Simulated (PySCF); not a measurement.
# MnN6H18 (+2): ligand-field states, spin distribution, part 3 of 3

PySCF 2.14.0. Atoms count from 0.

## 9. Ligand-field states: state-averaged CASSCF (avg hs) in water

Job settings and geometry (Å):

```
{"job": {"kind": "lf", "basis": {"metal": "x2c-TZVPall", "ligand": "x2c-SVPall"}, "nevpt": true, "solvent": "water", "avg": "hs"}, "charge": 2, "metal": "Mn", "open_shell": "d5"}
Mn     0.000000     0.000000     0.000000
N     -0.016890     2.289489    -0.016890
H     -0.008416     2.704273     0.916415
H      0.783872     2.694069    -0.505000
H     -0.842739     2.672241    -0.480233
N      0.016890    -2.289489     0.016890
H      0.008416    -2.704273    -0.916415
H      0.842739    -2.672241     0.480233
H     -0.783872    -2.694069     0.505000
N     -0.016890    -0.016890     2.289489
H      0.916415    -0.008416     2.704273
H     -0.505000     0.783872     2.694069
H     -0.480233    -0.842739     2.672241
N      0.016890     0.016890    -2.289489
H     -0.916415     0.008416    -2.704273
H      0.480233     0.842739    -2.672241
H      0.505000    -0.783872    -2.694069
N      2.289489    -0.016890    -0.016890
H      2.704273     0.916415    -0.008416
H      2.694069    -0.505000     0.783872
H      2.672241    -0.480233    -0.842739
N     -2.289489     0.016890     0.016890
H     -2.704273    -0.916415     0.008416
H     -2.672241     0.480233     0.842739
H     -2.694069     0.505000    -0.783872
```

Level: state-averaged CASSCF of the metal d shell, SC-NEVPT2 on the averaged canonical orbitals, state-interaction spin-orbit coupling.

What it wrote:

```text
basis functions 222, electrons 83, active (5e, 5o)
stage 1: DIIS on the effective Fock matrix, level shift 0.30
cycle   1  E = -1493.4990923272  dE = -1.493e+03  max|g| = 8.100e-01
cycle   2  E = -1493.9073803157  dE = -4.083e-01  max|g| = 5.853e-01
cycle   3  E = -1494.3615621537  dE = -4.542e-01  max|g| = 3.517e-01
cycle   4  E = -1494.4501977452  dE = -8.864e-02  max|g| = 1.212e-01
cycle   5  E = -1494.4754554257  dE = -2.526e-02  max|g| = 4.300e-02
cycle   6  E = -1494.4791920493  dE = -3.737e-03  max|g| = 2.753e-02
cycle   7  E = -1494.4773397762  dE =  1.852e-03  max|g| = 6.523e-02
cycle   8  E = -1494.4766570935  dE =  6.827e-04  max|g| = 7.448e-02
cycle   9  E = -1494.4772131263  dE = -5.560e-04  max|g| = 6.854e-02
cycle  10  E = -1494.4780750105  dE = -8.619e-04  max|g| = 6.104e-02
cycle  11  E = -1494.4788685659  dE = -7.936e-04  max|g| = 4.907e-02
cycle  12  E = -1494.4792704150  dE = -4.018e-04  max|g| = 4.278e-02
cycle  13  E = -1494.4794897217  dE = -2.193e-04  max|g| = 3.821e-02
cycle  14  E = -1494.4795458014  dE = -5.608e-05  max|g| = 3.944e-02
cycle  15  E = -1494.4798145516  dE = -2.688e-04  max|g| = 3.504e-02
cycle  16  E = -1494.4801310062  dE = -3.165e-04  max|g| = 2.612e-02
cycle  17  E = -1494.4802027770  dE = -7.177e-05  max|g| = 2.655e-02
cycle  18  E = -1494.4802412440  dE = -3.847e-05  max|g| = 2.328e-02
cycle  19  E = -1494.4802548886  dE = -1.364e-05  max|g| = 2.388e-02
cycle  20  E = -1494.4801688338  dE =  8.605e-05  max|g| = 2.501e-02
cycle  21  E = -1494.4801707821  dE = -1.948e-06  max|g| = 2.695e-02
cycle  22  E = -1494.4801471848  dE =  2.360e-05  max|g| = 2.722e-02
cycle  23  E = -1494.4801379678  dE =  9.217e-06  max|g| = 2.642e-02
cycle  24  E = -1494.4800785108  dE =  5.946e-05  max|g| = 2.780e-02
cycle  25  E = -1494.4799987067  dE =  7.980e-05  max|g| = 2.911e-02
cycle  26  E = -1494.4800366310  dE = -3.792e-05  max|g| = 2.282e-02
stage 2: quasi-Newton rotations from the point of smallest gradient
cycle  28  E = -1494.4807146304  dE = -6.780e-04  max|g| = 6.232e-03
cycle  29  E = -1494.4807838825  dE = -6.925e-05  max|g| = 4.729e-03
cycle  30  E = -1494.4807917759  dE = -7.893e-06  max|g| = 3.175e-04
cycle  31  E = -1494.4807919836  dE = -2.077e-07  max|g| = 8.048e-05
cycle  32  E = -1494.4807920017  dE = -1.813e-08  max|g| = 1.920e-05
cycle  33  E = -1494.4807920029  dE = -1.161e-09  max|g| = 5.883e-06
converged average energy = -1494.4807920029

 mult deg   label        CASSCF/cm-1   NEVPT2/cm-1
   6   1   6Ag                 0.0           0.0
   4   2   4Eg             25477.9       20089.2
   4   1   4Ag             25485.1       20102.2
   4   2   4Eg             29630.2       25147.1
   4   1   4Ag             29692.3       25237.8
   2   1   2Ag             34685.1       26845.1
   2   2   2Eg             34705.1       26858.9
   4   2   4Eg             31340.3       27774.2
   4   1   4Ag             31389.7       27798.5
   4   1   4Ag             36860.3       30698.6
   4   2   4Eg             36904.0       30764.0
   2   1   2Ag             39476.6       33446.8
   4   2   4Eg             39192.1       33469.1
   2   2   2Eg             39987.6       34107.3
   2   1   2Ag             39995.8       34123.0
   2   2   2Eg             41064.1       35120.0
   2   1   2Ag             41101.9       35151.4
   4   2   4Eg             41390.1       37014.0
   2   2   2Eg             42573.5       37136.0
   4   1   4Ag             41477.7       37138.3
   2   1   2Ag             44611.5       40320.6
   2   2   2Eg             47571.0       40403.8
   2   1   2Ag             48914.9       40636.7
   2   2   2Eg             48978.9       40721.5
   2   1   2Ag             47200.0       41277.4
   2   2   2Eg             47211.7       41292.8
   2   2   2Eg             52339.0       44584.1
   2   1   2Ag             52349.7       44655.8
   4   1   4Ag             53514.2       45637.0
   4   1   4Ag             53112.5       45784.0
   4   2   4Eg             53182.9       45884.9
   2   1   2Ag             55323.8       47159.0
   2   2   2Eg             54286.2       47390.4
   2   1   2Ag             54275.8       47392.8
   2   2   2Eg             55074.3       47491.2
   2   1   2Ag             57761.7       48815.2
   2   2   2Eg             57759.2       48893.0
   2   1   2Ag             55051.5       49162.9
   2   2   2Eg             56886.1       49959.0
   4   1   4Ag             56574.1       49971.7
   4   2   4Eg             56594.0       49995.9
   2   1   2Ag             57053.5       50118.8
   2   2   2Eg             59938.7       53241.6
   2   1   2Ag             60564.3       53462.9
   2   2   2Eg             60539.0       53514.8
   2   2   2Eg             60569.1       54138.9
   2   1   2Ag             60470.3       54150.6
   2   1   2Ag             63014.0       54456.9
   2   2   2Eg             62549.4       54602.5
   2   1   2Ag             62563.1       54604.2
   2   1   2Ag             66132.0       55189.4
   2   2   2Eg             66786.8       61225.8
   2   1   2Ag             66824.3       61277.4
   2   2   2Eg             75683.4       64502.1
   2   2   2Eg             76614.4       65472.5
   2   1   2Ag             76647.5       65534.6
   2   2   2Eg             81820.6       69398.4
   2   1   2Ag             83368.3       71482.6
   2   2   2Eg             83423.8       71552.6
   2   1   2Ag             84713.8       73297.0

spin-orbit levels / cm-1
      0.00  x4  6Ag 1.00
      0.02  x2  6Ag 1.00
  20035.01  x2  4Eg 0.75 4Ag 0.25
  20056.38  x2  4Eg 0.71 4Ag 0.28
  20056.68  x2  4Eg 0.69 4Ag 0.30
  20105.09  x2  4Eg 0.96 4Ag 0.04
  20115.40  x2  4Ag 0.72 4Eg 0.28
  20150.34  x2  4Eg 0.59 4Ag 0.41
  25043.63  x2  4Eg 0.85 4Ag 0.14
  25090.09  x2  4Eg 0.93 4Ag 0.06
  25123.02  x2  4Eg 0.72 4Ag 0.27
  25211.62  x2  4Eg 1.00
  25264.38  x2  4Ag 0.72 4Eg 0.27
  25275.02  x2  4Ag 0.79 4Eg 0.21
  26568.60  x2  2Eg 0.64 2Ag 0.34
  27050.50  x2  2Ag 0.64 2Eg 0.34
  27055.86  x2  2Eg 0.98
  27765.60  x2  4Eg 0.99
  27767.62  x2  4Eg 0.92 4Ag 0.08
  27768.04  x2  4Eg 0.91 4Ag 0.08
  27774.94  x2  4Eg 0.99
  27795.54  x2  4Ag 0.92 4Eg 0.08
  27796.38  x2  4Ag 0.90 4Eg 0.10
  30566.00  x2  4Ag 0.65 4Eg 0.34
  30570.79  x2  4Ag 0.53 4Eg 0.47
  30609.94  x2  4Eg 0.98
  30830.13  x2  4Eg 0.53 4Ag 0.47
  30859.24  x2  4Eg 0.92 4Ag 0.07
  30977.57  x2  4Eg 0.74 4Ag 0.25
```

Run time: 38 s. Hardware: 1 thread of Arm Neoverse V1, shared host; peak memory 1.2 GiB.

In short:

```csv
quantity,value
spin-orbit constant ζ,319 cm⁻¹
```

Powder susceptibility:

```
T (K)  χT (cm³ K/mol)  μ(eff)
    2           4.386    5.92
   20           4.386    5.92
  100           4.386    5.92
  300           4.386    5.92
```

## 10. The runs side by side

From the NEVPT2 states (cm⁻¹; the spread is that of the fitted one-electron ligand-field levels):

| step | setting | ground state | next state | orbital spread | Racah B | ζ | μ(eff), 300 K |
| --- | --- | --- | --- | --- | --- | --- | --- |
| 3 | as given | 6Ag | 4Eg at 19145 | 8785 | 910 | 309 | 5.92 |
| 8 | basis x2c-TZVPall | 6Ag | 4Eg at 19296 | 8605 | 906 | 309 | 5.92 |
| 9 | avg hs | 6Ag | 4Eg at 20089 | 8283 | 908 | 319 | 5.92 |

## 11. What came out

What follows sums up all 3 parts.

| quantity | value |
| --- | --- |
| point group | S6 |
| rotational constants (main isotopes) | 1.30, 1.30, 1.27 GHz |
| spin-orbit constant ζ (step 3, state-averaged CASSCF in water) | 309 cm⁻¹ |
| ground multiplicity, μ(eff) at 300 K (step 3, 6 donors at 2.29 Å) | 6, 5.92 μB |
| ground multiplicity, μ(eff) at 300 K (step 8, 6 donors at 2.29 Å) | 6, 5.92 μB |
| ground multiplicity, μ(eff) at 300 K (step 9, 6 donors at 2.29 Å) | 6, 5.92 μB |
| runs | 2 failed, 0 ended on unsound input |

In words: Relaxing lowered the energy by 0.164 eV in 7 steps; the close pair that moved most is N5–H6, from 1.064 to 1.021 Å. In step 3, χT goes from 4.39 at 2 K to 4.39 cm³ K/mol at 300 K: nearly flat, so one level governs the whole range. The spread of the ligand-field levels runs from 8283 cm⁻¹ (avg hs) to 8785 cm⁻¹ (as given); μ(eff) at 300 K: 5.92 μB.
